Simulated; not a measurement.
This script drives the program, Python API.

`run_opt.py`:
```python
'''Minimum-energy structure of AsBH9NSi2.'''

import itertools
import warnings

import dft
from ase.data import atomic_numbers, covalent_radii
import numpy as np

GEOMETRY = '''
Si   -1.52570   -1.38450    0.07220
N    -0.30860   -0.20130    0.65840
Si   -0.82750    1.41870    0.08860
B     1.04620   -0.51160    0.02110
As    2.74430    0.33740    0.77500
H    -1.61980   -1.33130   -1.39570
H    -1.13040   -2.74030    0.48290
H    -2.83890   -1.07480    0.65810
H     0.10970    2.44060    0.57870
H    -0.86160    1.45300   -1.38250
H    -2.16700    1.72320    0.61480
H     1.17490   -1.38360   -0.77020
H     3.64020   -0.36360   -0.29780
H     2.56420    1.61820   -0.10340
'''


def main() -> None:
    warnings.simplefilter('ignore', dft.DeckWarning)

    system = dft.Crystal.molecule()
    for line in GEOMETRY.strip().splitlines():
        symbol, *xyz = line.split()
        system = system.atom(symbol, [float(v) for v in xyz])

    setup = (
        system.calculation()
        .basis(gaussian='def2-SVP')
        .functional('pbe0')
    )
    symbols = [site.symbol for site in system.cartesian_sites]
    start = np.array([site.position_ang for site in system.cartesian_sites], dtype=float)
    def progress(event):
        if event['event'] == 'relax_step':
            row = event['data']
            print(f'step {row["step"]:3d}  E = {row["lagrangian_ev"]:.6f} eV  max force {row["allowed_force_max_ev_ang"]:.4f} eV/A')


    rep = setup.relax(force_tolerance=0.01).session().plan().execute(on_event=progress).report
    end = np.array(rep['positions_ang'])

    print('reference energy %16.6f eV' % rep['reference_energy_ev'])
    print('total energy     %16.6f eV' % rep['free_energy_ev'])
    print('occupied orbitals outside the frozen core (up, down):', rep['n_occupied'], ' frozen:', rep['n_frozen'], ' virtual:', rep['n_virtual'])

    # pairs closer than 1.2 times the sum of covalent radii, before or after
    radius = [covalent_radii[atomic_numbers[s]] for s in symbols]
    span = lambda where, i, j: np.linalg.norm(where[i] - where[j])
    bonded = [(i, j) for i, j in itertools.combinations(range(len(symbols)), 2) if min(span(start, i, j), span(end, i, j)) < 1.2 * (radius[i] + radius[j])]
    print('pair        before    after (A)')
    for i, j in bonded:
        print(f'{symbols[i]}{i}-{symbols[j]}{j}'.ljust(10), f'{span(start, i, j):8.4f} {span(end, i, j):8.4f}')
    for first, second in list(itertools.combinations(bonded, 2)):
        shared = set(first) & set(second)
        if shared and symbols[(j := shared.pop())] != 'H':
            i, k = sorted((set(first) | set(second)) - {j})
            u, v = end[i] - end[j], end[k] - end[j]
            angle = np.degrees(np.arccos(np.clip(u @ v / np.linalg.norm(u) / np.linalg.norm(v), -1, 1)))
            print(f'final angle {symbols[i]}{i}-{symbols[j]}{j}-{symbols[k]}{k}: {angle:.2f} deg')


if __name__ == '__main__':
    main()
```

It is started by `python run_opt.py`. How long does it take on 1 thread of Intel(R) Xeon(R) Platinum 8488C (Sapphire Rapids), with other jobs on the host, and how much memory does it need?

It took about 3.5 min, with a peak of 0.48 GiB, for 1 run of the engine.

```console
$ python run_opt.py
step   1  E = -78878.934476 eV  max force 2.3621 eV/A
step   2  E = -78879.331112 eV  max force 1.7297 eV/A
step   3  E = -78879.528658 eV  max force 1.0855 eV/A
step   4  E = -78879.700801 eV  max force 0.6103 eV/A
step   5  E = -78879.798140 eV  max force 0.3808 eV/A
step   6  E = -78879.861713 eV  max force 0.2308 eV/A
step   7  E = -78879.885412 eV  max force 0.0775 eV/A
step   8  E = -78879.894405 eV  max force 0.0874 eV/A
step   9  E = -78879.897816 eV  max force 0.0479 eV/A
step  10  E = -78879.898230 eV  max force 0.0427 eV/A
step  11  E = -78879.898537 eV  max force 0.0206 eV/A
step  12  E = -78879.898914 eV  max force 0.0219 eV/A
step  13  E = -78879.899439 eV  max force 0.0437 eV/A
step  14  E = -78879.899781 eV  max force 0.0725 eV/A
step  15  E = -78879.900333 eV  max force 0.0641 eV/A
step  16  E = -78879.901955 eV  max force 0.0909 eV/A
step  17  E = -78879.902726 eV  max force 0.0993 eV/A
step  18  E = -78879.903793 eV  max force 0.0947 eV/A
step  19  E = -78879.904779 eV  max force 0.0691 eV/A
step  20  E = -78879.905672 eV  max force 0.0318 eV/A
step  21  E = -78879.906068 eV  max force 0.0177 eV/A
step  22  E = -78879.906271 eV  max force 0.0107 eV/A
step  23  E = -78879.906364 eV  max force 0.0138 eV/A
step  24  E = -78879.906421 eV  max force 0.0098 eV/A
step  25  E = -78879.906456 eV  max force 0.0044 eV/A
reference energy    -78879.906488 eV
total energy        -78879.906488 eV
occupied orbitals outside the frozen core (up, down): [41, 41]  frozen: 0  virtual: [100, 100]
pair        before    after (A)
Si0-N1       1.7958   1.7784
Si0-H5       1.4719   1.4904
Si0-H6       1.4708   1.4916
Si0-H7       1.4709   1.4929
N1-Si2       1.7940   1.7722
N1-B3        1.5290   1.4159
Si2-H8       1.4707   1.4914
Si2-H9       1.4719   1.4929
Si2-H10      1.4710   1.4913
B3-As4       2.0427   2.0413
B3-H11       1.1845   1.2162
As4-H12      1.5636   1.5207
As4-H13      1.5635   1.5239
final angle N1-Si0-H5: 110.12 deg
final angle N1-Si0-H6: 110.43 deg
final angle N1-Si0-H7: 108.22 deg
final angle Si0-N1-Si2: 123.25 deg
final angle Si0-N1-B3: 114.91 deg
final angle H5-Si0-H6: 109.39 deg
final angle H5-Si0-H7: 109.26 deg
final angle H6-Si0-H7: 109.39 deg
final angle Si2-N1-B3: 121.84 deg
final angle N1-Si2-H8: 109.25 deg
final angle N1-Si2-H9: 111.14 deg
final angle N1-Si2-H10: 108.21 deg
final angle N1-B3-As4: 126.02 deg
final angle N1-B3-H11: 118.46 deg
final angle H8-Si2-H9: 109.37 deg
final angle H8-Si2-H10: 109.68 deg
final angle H9-Si2-H10: 109.17 deg
final angle As4-B3-H11: 115.29 deg
final angle B3-As4-H12: 93.65 deg
final angle B3-As4-H13: 98.11 deg
final angle H12-As4-H13: 94.31 deg
```

Total energies depend on the basis set; only differences at equal settings carry meaning. The end point is the stationary point reached from this start; no frequency run checks that it is a minimum, and the basis set is modest.

(Lines on the test bed's own set-up are left out of the output.)
